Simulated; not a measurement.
## CH₅GeNSi, SMILES [GeH3][C]1=N[SiH2]1: a ladder of methods at one geometry, step by step

Computed with an electronic-structure code through its Python package.

Typed at the interpreter:
```pycon
>>> from pathlib import Path
>>> import warnings
>>> import dft as az
>>> import numpy as np
>>> BASIS_SET = "def2-SVP"
>>> warnings.simplefilter("ignore", az.DeckWarning)
>>> geometry_ang = [
...     ("Ge", [0.294, 1.1105, -1.0088]),
...     ("C", [-0.468, -0.3022, 0.0093]),
...     ("N", [-1.5518, -1.1782, 0.2334]),
...     ("Si", [-0.139, -1.3804, 1.2654]),
...     ("H", [1.5571, 0.6943, -1.7322]),
...     ("H", [0.5441, 2.3675, -0.0829]),
...     ("H", [-0.7635, 1.5832, -2.0882]),
...     ("H", [-0.201, -0.6113, 2.5191]),
...     ("H", [0.8166, -2.3297, 0.8677]),
... ]
>>> molecule = az.Crystal.molecule()
>>> for symbol, xyz in geometry_ang:
...     molecule = molecule.atom(symbol, xyz)
...
>>> calc = molecule.calculation().basis(gaussian=BASIS_SET)
>>> print("functional    E (Ha)        dipole (D)   HOMO (eV)  LUMO (eV)")
functional    E (Ha)        dipole (D)   HOMO (eV)  LUMO (eV)
>>> for name in ["hse06", "blyp", "hf", "b3lyp", "r2scan", "cam_b3lyp"]:
...     r = calc.functional(name).forces().orbitals().run(threads=1, backend="cpu", runs_dir="runs").report
...     lines = Path(r["orbitals_path"]).read_text().splitlines()
...     field_of = lambda key: [line.split("=")[1].strip() for line in lines if line.startswith(key)]
...     orbitals = [(27.211386 * float(e), s, float(n)) for e, s, n in zip(field_of("Ene="), field_of("Spin="), field_of("Occup="))]
...     homo = max(e for e, _, n in orbitals if n > 0.5)
...     lumo = min(e for e, _, n in orbitals if n < 0.5)
...     dipole = 4.803205 * np.linalg.norm(r["charge_distribution"]["dipole_moment_e_ang"])
...     print(f"{name:10s} {r['free_energy_ev'] / 27.211386246:14.6f} {dipole:9.3f} {homo:11.3f} {lumo:10.3f}")
...
hse06        -2461.304262     2.441      -6.376     -2.322
blyp         -2461.826800     2.210      -5.373     -2.760
hf           -2458.962348     2.994      -9.617      2.191
b3lyp        -2461.879080     2.398      -6.509     -2.078
r2scan       -2461.727942     2.389      -5.812     -2.900
cam_b3lyp    -2461.882160     2.505      -8.007     -0.580
```

Total energies depend on the basis set; only differences at equal settings carry meaning. The geometry is a force-field or estimated start, not a minimum of this method, and the basis set is short of its limit. A lower total doesn't mark the better method: functionals have no common bound, and MP2 and coupled cluster aren't variational. b3lyp holds the VWN-RPA fit, as in Gaussian; the form of ORCA and Turbomole is b3lyp5. Levels such as HOMO and LUMO are orbital energies: with these approximate functionals they aren't the ionisation energy and electron affinity, and their gap isn't the fundamental gap. hse06 follows the composition of plane-wave codes, whose totals differ by tens of mHa, up to about 0.1 Ha, from the form usual in Gaussian-basis programs (wpbeh). The whole script took 38 s on 1 thread of Arm Neoverse V1, with other jobs on the host, peak memory 0.32 GiB.
